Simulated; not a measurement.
# SiIrRu3: what a guessed cell relaxes into

The task: take a trial cell of SiIrRu3 to zero force and stress.

Program: an electronic-structure code. Level of theory: DFT PBE, scalar-relativistic, plane waves, PAW. These are calculated values, not measurements.

## (1) The starting structure

It takes space group Pm-3m (No. 221, cubic). The conventional cell has a = 4.091 Å, b = 4.091 Å, c = 4.091 Å, α = 90.00°, β = 90.00°, γ = 90.00°. Si (site symmetry m-3m) is surrounded by 6 Ru at 2.05 Å. Ru (site symmetry 4/mmm) is surrounded by 2 Si at 2.05 Å. Ir (site symmetry m-3m) is surrounded by 12 Ru at 2.89 Å.

Coordinates:

```cif
data_structure
_symmetry_space_group_name_H-M 'P 1'
_symmetry_Int_Tables_number 1
_cell_length_a 4.0908
_cell_length_b 4.0908
_cell_length_c 4.0908
_cell_angle_alpha 90.000
_cell_angle_beta 90.000
_cell_angle_gamma 90.000
_cell_volume 68.46
loop_
_atom_site_label
_atom_site_type_symbol
_atom_site_fract_x
_atom_site_fract_y
_atom_site_fract_z
_atom_site_occupancy
Si1 Si 0.00000 0.00000 0.00000 1
Ru1 Ru 0.50000 0.00000 0.00000 1
Ru2 Ru 0.00000 0.50000 0.00000 1
Ru3 Ru 0.00000 0.00000 0.50000 1
Ir1 Ir 0.50000 0.50000 0.50000 1
```

The cell is invented: random cell by space group and Wyckoff sites (Pm-3m, No. 221). Lengths come from tabulated atomic sizes and are only a guess.

## (2) Probe: one point on a coarse mesh

Contents of input.yaml:

```yaml
crystal:
  lattice:
    - [4.09075096, 0.0, 0.0]
    - [0.0, 4.09075096, 0.0]
    - [0.0, 0.0, 4.09075096]
  atoms:
    - { symbol: Si, position: [0.0, 0.0, 0.0] }
    - { symbol: Ru, position: [0.5, 0.0, 0.0] }
    - { symbol: Ru, position: [0.0, 0.5, 0.0] }
    - { symbol: Ru, position: [0.0, 0.0, 0.5] }
    - { symbol: Ir, position: [0.5, 0.5, 0.5] }
basis:
  ecutwfc: 420
kpoints:
  mp_grid: { grid: [4, 4, 4] }
hamiltonian:
  xc: pbe
scf:
  occupations: { method: gaussian, width: 0.1 }
  lower_state_search: "off"
output:
  forces: true
  stress: true
  eigenvalues: true
```

On the command line:

```bash
$ dft run input.yaml --threads 1 --pin off --max-ram 2560MiB --backend cpu --events-out ev --progress --plain --runs-dir out
```

What it wrote (excerpt; [...] marks lines left out):

```text
[...]
SCF converged after 7 iterations
Free energy (F): -30200.938971 eV
[...]
E sigma→0 (E₀):  -30200.912598 eV
Entropy (-TS):   -0.052745 eV (-10.549 meV/atom)
Fermi energy:    20.974003 eV
[...]
--- Forces (eV/Å), atoms counted from 1 ---
  atom   1  Si    -0.00000000     0.00000000     0.00000000
  atom   2  Ru    -0.00000000    -0.00000000    -0.00000000
  atom   3  Ru     0.00000000     0.00000000    -0.00000000
  atom   4  Ru     0.00000000     0.00000000     0.00000000
  atom   5  Ir     0.00000000     0.00000000    -0.00000000
[...]
--- Stress (GPa, compression-positive) ---
       40.453909      -0.000000       0.000000
        0.000000      40.453909       0.000000
        0.000000       0.000000      40.453909
  P = ⅓ Tr σ = 40.4539 GPa (404.539 kbar)
--- Band table (eV; the first three rows and the last of 10) ---
[...]
```

Run time: 1.8 s. Hardware: 1 thread of Intel Xeon Platinum 8488C (Sapphire Rapids), shared host; peak memory 0.39 GiB.

From the probe: pressure 40.5 GPa, largest force 0.00 eV/Å, gap on this mesh none (metal). A guess like this is first relaxed loosely on the coarse mesh.

[end of part 1 of 4]
